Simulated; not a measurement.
**Zr3O: one candidate structure**

Where does Zr3O go from the start given, Ni3Sn (D0_19) type (P6_3/mmc, No. 194)?

Computed with an electronic-structure code (DFT PBE, scalar-relativistic, plane waves, PAW, unless a step's input says otherwise).

**1. The system as given**

The structure is hexagonal, space group P6_3/mmc (No. 194). Conventional cell: a = 5.931 Å, b = 5.931 Å, c = 4.760 Å, α = 90.00°, β = 90.00°, γ = 120.00°. Zr (site symmetry mm2) is surrounded by 4 O at 2.93 to 2.97 Å and 8 Zr at 2.93 to 2.97 Å. O (site symmetry -6m2) is surrounded by 12 Zr at 2.93 to 2.97 Å.

Coordinates:

```
Zr O
1.0
     5.93073    0.00000    0.00000
    -2.96536    5.13616    0.00000
     0.00000    0.00000    4.76032
Zr O
6 2
Direct
  0.83300 0.66600 0.25000
  0.16700 0.83300 0.75000
  0.33400 0.16700 0.25000
  0.16700 0.33400 0.75000
  0.83300 0.16700 0.25000
  0.66600 0.83300 0.75000
  0.33333 0.66667 0.25000
  0.66667 0.33333 0.75000
```

**2. Probe: one point at the start**

input.yaml

```yaml
crystal:
  lattice:
    - [5.9307286752, 0.0, 0.0]
    - [-2.9653643376, 5.1361616957, 0.0]
    - [0.0, 0.0, 4.7603248277]
  atoms:
    - { symbol: Zr, position: [0.833, 0.666, 0.25] }
    - { symbol: Zr, position: [0.167, 0.833, 0.75] }
    - { symbol: Zr, position: [0.334, 0.167, 0.25] }
    - { symbol: Zr, position: [0.167, 0.334, 0.75] }
    - { symbol: Zr, position: [0.833, 0.167, 0.25] }
    - { symbol: Zr, position: [0.666, 0.833, 0.75] }
    - { symbol: O, position: [0.3333333333, 0.6666666667, 0.25] }
    - { symbol: O, position: [0.6666666667, 0.3333333333, 0.75] }
basis:
  ecutwfc: 420
kpoints:
  mp_grid: { grid: [6, 6, 4] }
hamiltonian:
  xc: pbe
scf:
  occupations: { method: gaussian, width: 0.1 }
  lower_state_search: "off"
output:
  forces: true
  stress: true
  eigenvalues: true
```

On the command line:

```bash
> dft run input.yaml --threads 1 --pin off --max-ram 2560MiB --backend cpu --events-out ev --progress --plain --runs-dir out
```

What it wrote (excerpt; [...] marks lines left out):

```text
[...]
SCF converged after 7 iterations
Free energy (F): -26231.636010 eV
[...]
E sigma→0 (E₀):  -26231.603397 eV
Entropy (-TS):   -0.065226 eV (-8.153 meV/atom)
Fermi energy:    14.344352 eV
[...]
--- Forces (eV/Å), atoms counted from 1 ---
  atom   1  Zr     0.00000000    -0.68166760    -0.00000000
  atom   2  Zr     0.59034146    -0.34083380     0.00000000
  atom   3  Zr     0.59034146     0.34083380     0.00000000
  atom   4  Zr    -0.00000000     0.68166760     0.00000000
  atom   5  Zr    -0.59034146     0.34083380    -0.00000000
  atom   6  Zr    -0.59034146    -0.34083380    -0.00000000
  atom   7  O      0.00000000    -0.00000000    -0.00000000
  atom   8  O      0.00000000     0.00000000     0.00000000
[...]
--- Stress (GPa, compression-positive) ---
       -0.442655      -0.000000       0.000000
        0.000000      -0.442655      -0.000000
        0.000000      -0.000000       5.574759
  P = ⅓ Tr σ = 1.5631 GPa (15.631 kbar)
--- Band table (eV; the first three rows and the last of 21) ---
[...]
```

It took 7.8 s on 1 thread of Arm Neoverse V2, shared host; peak memory 0.42 GiB.

From the probe: pressure 1.6 GPa, largest force 0.68 eV/Å, gap on this mesh none (metal). With stress or forces this large, a rough relaxation on a coarse mesh goes ahead of the careful one.

[end of part 1 of 4]
